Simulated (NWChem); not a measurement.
Species: trans-dichloroethylene (C₂H₂Cl₂); SMILES C(=C\Cl)/Cl

Program: NWChem. Structure relaxed at the PBE0/def2-SVP level.

Question: Order these by “orbital gap (eV)”, lowest first: PBE/def2-TZVP; PBE/STO-3G; PBE/def2-SVP.

Answer: PBE/def2-TZVP (4.53), PBE/def2-SVP (4.64), PBE/STO-3G (5.52)
